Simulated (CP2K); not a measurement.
# PBE/TZV2P-MOLOPT-PBE-GTH (core potential) run of CHF3O3S (triflic acid)

What is the energy change on altering one bond length of CHF3O3S (triflic acid) at PBE/TZV2P-MOLOPT-PBE-GTH (core potential)? 

The calculation is run with CP2K 2026.2.

### Step 1. The structure to begin with

CHF3O3S: 9 atoms, total charge 0, spin state singlet. SMILES: `O=S(=O)(O)C(F)(F)F`. The coordinates come from a PBE0-D4/def2-TZVP relaxation. This is one conformer, not always the lowest.

Bond lengths: O1–S2 1.422 Å, S2–O3 1.414 Å, S2–O4 1.577 Å, S2–C5 1.848 Å, C5–F6 1.327 Å, C5–F7 1.320 Å, C5–F8 1.319 Å, O4–H9 0.968 Å. Some angles: O1–S2–O3 123.8°, O1–S2–O4 109.3°, O1–S2–C5 106.8°, O3–S2–O4 107.4°, O3–S2–C5 107.2°, O4–S2–C5 99.5°, S2–C5–F6 109.4°, S2–C5–F7 108.8°, S2–C5–F8 110.4°, F6–C5–F7 109.4°.

### Step 2. A single-point energy at PBE/TZV2P-MOLOPT-PBE-GTH (core potential)

job.inp

```
&FORCE_EVAL
   METHOD Quickstep
   &DFT
      BASIS_SET_FILE_NAME BASIS_MOLOPT_UZH
      POTENTIAL_FILE_NAME POTENTIAL_UZH
      &QS
         METHOD GPW
         EPS_DEFAULT 1.0E-10
      &END QS
      &MGRID
         CUTOFF 400
         REL_CUTOFF 50
         NGRIDS 4
      &END MGRID
      &POISSON
         PERIODIC NONE
         POISSON_SOLVER MULTIPOLE
      &END POISSON
      &SCF
         SCF_GUESS ATOMIC
         EPS_SCF 1.0E-06
         MAX_SCF 50
         &OT
            MINIMIZER DIIS
            PRECONDITIONER FULL_SINGLE_INVERSE
         &END OT
         &OUTER_SCF
            EPS_SCF 1.0E-06
            MAX_SCF 10
         &END OUTER_SCF
      &END SCF
      &XC
         &XC_FUNCTIONAL PBE
         &END XC_FUNCTIONAL
      &END XC
      &PRINT
         &MOMENTS
            PERIODIC F
            REFERENCE COM
            MAX_MOMENT 1
         &END MOMENTS
         &MO_CUBES
            NLUMO 5
            NHOMO -1
            WRITE_CUBE F
         &END MO_CUBES
         &HIRSHFELD OFF
         &END HIRSHFELD
      &END PRINT
   &END DFT
   &SUBSYS
      &CELL
         ABC 9.6 10.6 10.5
         PERIODIC NONE
      &END CELL
      &COORD
         UNIT bohr
         O      2.7644615    -1.0995749     1.8627786
         S      0.5640832    -1.4719833     0.3673061
         O      0.2730276    -3.4726552    -1.3794434
         O     -1.8382122    -1.4701124     2.1318378
         C      0.0059148     1.5056015    -1.3704861
         F     -0.1446774     3.4047951     0.2611224
         F      1.9169004     1.8975118    -2.9243701
         F     -2.1182318     1.3678405    -2.6688413
         H     -1.4232850    -0.6614041     3.7200960
      &END COORD
      &TOPOLOGY
         &CENTER_COORDINATES
         &END CENTER_COORDINATES
      &END TOPOLOGY
      &KIND O
         BASIS_SET TZV2P-MOLOPT-PBE-GTH-q6
         POTENTIAL GTH-PBE-q6
      &END KIND
      &KIND S
         BASIS_SET TZV2P-MOLOPT-PBE-GTH-q6
         POTENTIAL GTH-PBE-q6
      &END KIND
      &KIND C
         BASIS_SET TZV2P-MOLOPT-PBE-GTH-q4
         POTENTIAL GTH-PBE-q4
      &END KIND
      &KIND F
         BASIS_SET TZV2P-MOLOPT-PBE-GTH-q7
         POTENTIAL GTH-PBE-q7
      &END KIND
      &KIND H
         BASIS_SET TZV2P-MOLOPT-PBE-GTH-q1
         POTENTIAL GTH-PBE-q1
      &END KIND
   &END SUBSYS
&END FORCE_EVAL

&GLOBAL
   PROJECT job
   RUN_TYPE ENERGY
   PRINT_LEVEL MEDIUM
&END GLOBAL
```

Started as:

```console
$ OMP_NUM_THREADS=1 cp2k.psmp -i job.inp > job.out 2>&1
```

The program printed, shortened:

```text
CP2K| version string:                                       CP2K version 2026.2
[...]
 GLOBAL| Method name                                                        CP2K
[...]
 GLOBAL| Run type                                                         ENERGY
[...]
 DFT| Spin restricted Kohn-Sham (RKS) calculation                            RKS
 DFT| Multiplicity                                                             1
[...]
 DFT| Charge                                                                   0
[...]
 FUNCTIONAL| PBE:
 QS| Method:                                                                 GPW
[...]
 QS| Density cutoff [a.u.]:                                                200.0
[...]
 QS| Relative density cutoff [a.u.]:                                        25.0
[...]
                             - Atoms:                                          9
[...]
                             - Spherical basis functions:                    246
[...]
 Number of electrons:                                                         50
[...]
     1 OT DIIS     0.80E-01    2.2     0.08507777      -132.7297447551 -1.33E+02
[...]
    37 OT DIIS     0.80E-01    2.2     0.00000083      -137.2801868861 -1.03E-09
  *** SCF run converged in    37 steps ***
[...]
  Overlap energy of the core charge distribution:               0.00000100822648
  Self energy of the core charge distribution:               -356.59579526958015
  Core Hamiltonian energy:                                    100.56401555566447
  Hartree energy:                                             147.80281207337424
  Exchange-correlation energy:                                -29.05122025378601
  Total energy:                                              -137.28018688610095
[...]
                     Mulliken Population Analysis
 #  Atom  Element  Kind  Atomic population                           Net charge
       1     O        1          6.465037                             -0.465037
       2     S        2          4.980402                              1.019598
       3     O        1          6.442348                             -0.442348
       4     O        1          6.269001                             -0.269001
       5     C        3          3.211228                              0.788772
       6     F        4          7.261197                             -0.261197
       7     F        4          7.254993                             -0.254993
       8     F        4          7.250586                             -0.250586
       9     H        5          0.865208                              0.134792
 # Total charge                             50.000000                 -0.000000
[...]
  Dipole moment [Debye]
    X= -0.1286987E+01 Y=  0.1547587E+01 Z=  0.1774478E+01  Total=      2.6833066
[...]
 HOMO - LUMO gap [eV] :    7.620411
 ENERGY| Total FORCE_EVAL ( QS ) energy [hartree]           -137.280186886100950
[...]
```

Run time: 95 s. Hardware: 1 thread of Intel Xeon at 2.70GHz, shared host; peak memory 0.86 GiB.

### Step 3. The distorted shape, same level

molecule.inp

```
&GLOBAL
  PROJECT molecule
  RUN_TYPE ENERGY
  PRINT_LEVEL MEDIUM
&END GLOBAL

&FORCE_EVAL
  METHOD QS
  &DFT
    BASIS_SET_FILE_NAME BASIS_MOLOPT_UZH
    POTENTIAL_FILE_NAME POTENTIAL_UZH
    CHARGE 0
    MULTIPLICITY 1
    &QS
      METHOD GPW
      EPS_DEFAULT 1.0E-10
    &END QS
    &MGRID
      CUTOFF 400
      REL_CUTOFF 50
      NGRIDS 4
    &END MGRID
    &POISSON
      PERIODIC NONE
      POISSON_SOLVER MULTIPOLE
    &END POISSON
    # self-consistent field
    &SCF
      SCF_GUESS ATOMIC
      EPS_SCF 1.0E-06
      MAX_SCF 150
      ADDED_MOS 10
      &DIAGONALIZATION
        ALGORITHM STANDARD
      &END DIAGONALIZATION
      &MIXING
        METHOD BROYDEN_MIXING
        ALPHA 0.3
        NBUFFER 8
      &END MIXING
    &END SCF
    &XC
      &XC_FUNCTIONAL PBE
      &END XC_FUNCTIONAL
    &END XC
    # extra output
    &PRINT
      &MOMENTS
        PERIODIC F
        REFERENCE COM
        MAX_MOMENT 1
      &END MOMENTS
      &MO ON
        ENERGIES T
        OCCUPATION_NUMBERS T
        NDIGITS 6
        &EACH
          QS_SCF 0
        &END EACH
        ADD_LAST NUMERIC
      &END MO
      &HIRSHFELD OFF
      &END HIRSHFELD
    &END PRINT
  &END DFT
  # structure
  &SUBSYS
    &CELL
      ABC [angstrom] 9.7 11.1 10.8
      PERIODIC NONE
    &END CELL
    &COORD
      O      1.551503    -1.054580     1.261625
      S      0.387113    -1.251650     0.470255
      O      0.233093    -2.310360    -0.454085
      O     -0.884127    -1.250660     1.404005
      C      0.003130     0.796730    -0.725230
      F     -0.076560     1.801740     0.138180
      F      1.014380     1.004120    -1.547510
      F     -1.120920     0.723830    -1.412290
      H     -0.664557    -0.822710     2.244475
    &END COORD
    &TOPOLOGY
      &CENTER_COORDINATES
      &END CENTER_COORDINATES
    &END TOPOLOGY
    &KIND O
      BASIS_SET TZV2P-MOLOPT-PBE-GTH-q6
      POTENTIAL GTH-PBE-q6
    &END KIND
    &KIND S
      BASIS_SET TZV2P-MOLOPT-PBE-GTH-q6
      POTENTIAL GTH-PBE-q6
    &END KIND
    &KIND C
      BASIS_SET TZV2P-MOLOPT-PBE-GTH-q4
      POTENTIAL GTH-PBE-q4
    &END KIND
    &KIND F
      BASIS_SET TZV2P-MOLOPT-PBE-GTH-q7
      POTENTIAL GTH-PBE-q7
    &END KIND
    &KIND H
      BASIS_SET TZV2P-MOLOPT-PBE-GTH-q1
      POTENTIAL GTH-PBE-q1
    &END KIND
  &END SUBSYS
&END FORCE_EVAL
```

Started as:

```console
$ OMP_NUM_THREADS=1 cp2k.psmp -i molecule.inp > molecule.out 2>&1
```

The program printed, shortened:

```text
CP2K| version string:                                       CP2K version 2026.2
[...]
 GLOBAL| Method name                                                        CP2K
[...]
 GLOBAL| Run type                                                         ENERGY
[...]
 DFT| Spin restricted Kohn-Sham (RKS) calculation                            RKS
 DFT| Multiplicity                                                             1
[...]
 DFT| Charge                                                                   0
[...]
 FUNCTIONAL| PBE:
 QS| Method:                                                                 GPW
[...]
 QS| Density cutoff [a.u.]:                                                200.0
[...]
 QS| Relative density cutoff [a.u.]:                                        25.0
[...]
                             - Atoms:                                          9
[...]
                             - Spherical basis functions:                    246
[...]
 Number of electrons:                                                         50
[...]
     1 NoMix/Diag. 0.30E+00    2.7     0.80978864      -137.6491235320 -1.38E+02
[...]
    22 Broy./Diag. 0.30E+00    3.8     0.00000074      -137.2463839534  5.12E-06
  *** SCF run converged in    22 steps ***
[...]
  Overlap energy of the core charge distribution:               0.00000100756620
  Self energy of the core charge distribution:               -356.59579526958015
  Core Hamiltonian energy:                                    100.23143319126244
  Hartree energy:                                             148.04217661178089
  Exchange-correlation energy:                                -28.92419949441510
  Total energy:                                              -137.24638395338570
[...]
  Dipole moment [Debye]
    X= -0.1260314E+01 Y=  0.1495114E+01 Z=  0.1787310E+01  Total=      2.6491952
 ENERGY| Total FORCE_EVAL ( QS ) energy [hartree]           -137.246383953385703
[...]
```

Run time: 83 s. Hardware: 1 thread of Intel Xeon at 2.70GHz, shared host; peak memory 1.6 GiB.

### Step 4. What came out

Level: PBE/TZV2P-MOLOPT-PBE-GTH (core potential).

| quantity | value |
| --- | --- |
| first shape: total energy | -137.28019 Eh |
| first shape: dipole moment | 2.68 D |
| first shape: HOMO energy | -8.42 eV |
| first shape: LUMO energy | -0.80 eV |
| first shape: HOMO–LUMO gap | 7.62 eV |
| distorted shape: total energy | -137.24638 Eh |
| distorted shape: dipole moment | 2.65 D |
| distorted shape: HOMO energy | -7.46 eV |
| distorted shape: LUMO energy | -3.45 eV |
| distorted shape: HOMO–LUMO gap | 4.01 eV |
| energy change with the S2–C5 bond stretched from 1.848 to 2.403 Å | 0.920 eV |

**Reading.** With the S2–C5 bond stretched from 1.848 to 2.403 Å the energy rises by 0.92 eV (88.7 kJ/mol). The first shape isn't relaxed at this level, so the change isn't measured from a minimum.
